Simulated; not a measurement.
# B3LYP/6-31G(d) (Cartesian functions) run of BClF2 (chlorodifluoroborane)

Aim: the vertical singlet–triplet gap of BClF2 (chlorodifluoroborane) at B3LYP/6-31G* (Cartesian functions), from 2 runs. 

Program for the calculation: unnamed code.

57 further runs of the same task are left out: 57 set aside as unsound or not needed.

## (1) The system as given

BClF2 has 4 atoms, charge 0, and is taken as a singlet. SMILES: `FB(F)Cl`. The coordinates come from a PBE0-D4/def2-TZVP relaxation.

Bond lengths: F1–B2 1.310 Å, B2–F3 1.310 Å, B2–Cl4 1.740 Å. Angles: F1–B2–F3 119.0°, F1–B2–Cl4 120.5°, F3–B2–Cl4 120.5°.

## (2) The energy at B3LYP/6-31G(d) (Cartesian functions)

Contents of molecule.yaml:

```yaml
crystal:
  periodic: [false, false, false]
  atoms:
    - symbol: F
      position_ang: [-0.173700, -1.254300, -0.546300]
    - symbol: B
      position_ang: [-0.067100, -0.041300, -0.062000]
    - symbol: F
      position_ang: [-1.011600, 0.830100, -0.317700]
    - symbol: Cl
      position_ang: [1.307900, 0.405300, 0.905700]
basis:
  gaussian: {orbitals: "6-31G*"}
hamiltonian: {xc: {name: B3LYP}}
accuracy: high
output: {orbitals: {seedname: orbitals}}
```

Launch:

```console
dft run molecule.yaml --threads 1 --pin off --max-ram 3480MiB --events-out events.jsonl --progress --plain --runs-dir runs
```

What it wrote:

```text
Warning: RAYON_NUM_THREADS=1 ignored (pool sized by the plan → 1); use --threads N
Functional definition: B3LYP
  name "B3LYP"
  parameter a0 = 0.2
  parameter ax = 0.72
  parameter ac = 0.81
  exchange = (1 - a0 - ax)*slater_x + ax*b88_x + a0*exact_x
  correlation = (1 - ac)*vwn_rpa_c + ac*lyp_c
1262 factors; integrals over basis functions are off by at most 3.3e-9 eV
mean field evaluation 1: about -18635.0107 eV, gradient 3.5e1 eV
mean field evaluation 2: about -18633.0201 eV, gradient 5.2e1 eV
mean field evaluation 4: about -18636.7503 eV, gradient 5.9e-1 eV
mean field evaluation 8: about -18636.7896 eV, gradient 4.5e-2 eV
mean field evaluation 16: about -18636.7896 eV, gradient 5.9e-7 eV
mean field -18636.78958205 eV, -684.8893846708 hartree, gradient 2.7e-8 eV, S^2 0.000000; 0 other end points of the search recorded, 0 dependent functions left out
reference -18636.78960969 eV, -684.8893856863 hartree; 20, 20 occupied and 44, 44 virtual orbitals, 1262 factors
Total energy: -18636.78960969 eV, -684.8893856863 hartree
```

It took 3.9 s on 1 thread of Arm Neoverse V1, shared host; peak memory 0.16 GiB.

## (3) The triplet, same level

Contents of molecule.yaml:

```yaml
crystal:
  periodic: [false, false, false]
  atoms:
    - {symbol: F, position_ang: [-0.173700, -1.254300, -0.546300]}
    - {symbol: B, position_ang: [-0.067100, -0.041300, -0.062000]}
    - {symbol: F, position_ang: [-1.011600, 0.830100, -0.317700]}
    - {symbol: Cl, position_ang: [1.307900, 0.405300, 0.905700]}
basis:
  gaussian:
    orbitals: "6-31G*"
magnetization:
  spin_polarized: true
  initial_magnetization: 2
hamiltonian:
  xc: {name: B3LYP}
accuracy: high
output: {orbitals: {seedname: orbitals}}
```

Launch:

```console
dft run molecule.yaml --threads 1 --pin off --max-ram 3480MiB --events-out events.jsonl --progress --plain --runs-dir runs
```

What it wrote (excerpt; [...] marks lines left out):

```text
Warning: RAYON_NUM_THREADS=1 ignored (pool sized by the plan → 1); use --threads N
[... 7 set-up lines as earlier in the session ...]
1262 factors; integrals over basis functions are off by at most 3.3e-9 eV
mean field evaluation 1: about -18625.2393 eV, gradient 2.9e1 eV
mean field evaluation 2: about -18611.9362 eV, gradient 6.5e1 eV
mean field evaluation 4: about -18628.4391 eV, gradient 3.4e0 eV
mean field evaluation 8: about -18628.5447 eV, gradient 2.6e-1 eV
mean field evaluation 16: about -18628.5449 eV, gradient 2.2e-4 eV
mean field evaluation 32: about -18628.5449 eV, gradient 8.0e-8 eV
mean field -18628.54494021 eV, -684.5863996716 hartree, gradient 8.0e-8 eV, S^2 2.004913; 4 other end points of the search recorded, 0 dependent functions left out
reference -18628.54496848 eV, -684.5864007103 hartree; 21, 19 occupied and 43, 45 virtual orbitals, 1262 factors
Total energy: -18628.54496848 eV, -684.5864007103 hartree
```

It took 11 s on 1 thread of Arm Neoverse V1, shared host; peak memory 0.23 GiB.

## (4) What came out

At B3LYP/6-31G* (Cartesian functions):

```
                                        quantity          value
                           singlet: total energy  -684.88939 Eh
                            singlet: HOMO energy       -9.38 eV
                            singlet: LUMO energy       -0.02 eV
                          singlet: HOMO–LUMO gap        9.36 eV
                           triplet: total energy  -684.58640 Eh
     triplet: HOMO energy (highest over α and β)       -1.49 eV
                                   triplet: ⟨S²⟩          2.005
vertical energy of the triplet above the singlet       8.245 eV
```

**Reading.** At this shape the triplet lies 8.24 eV (190 kcal/mol) above the singlet.
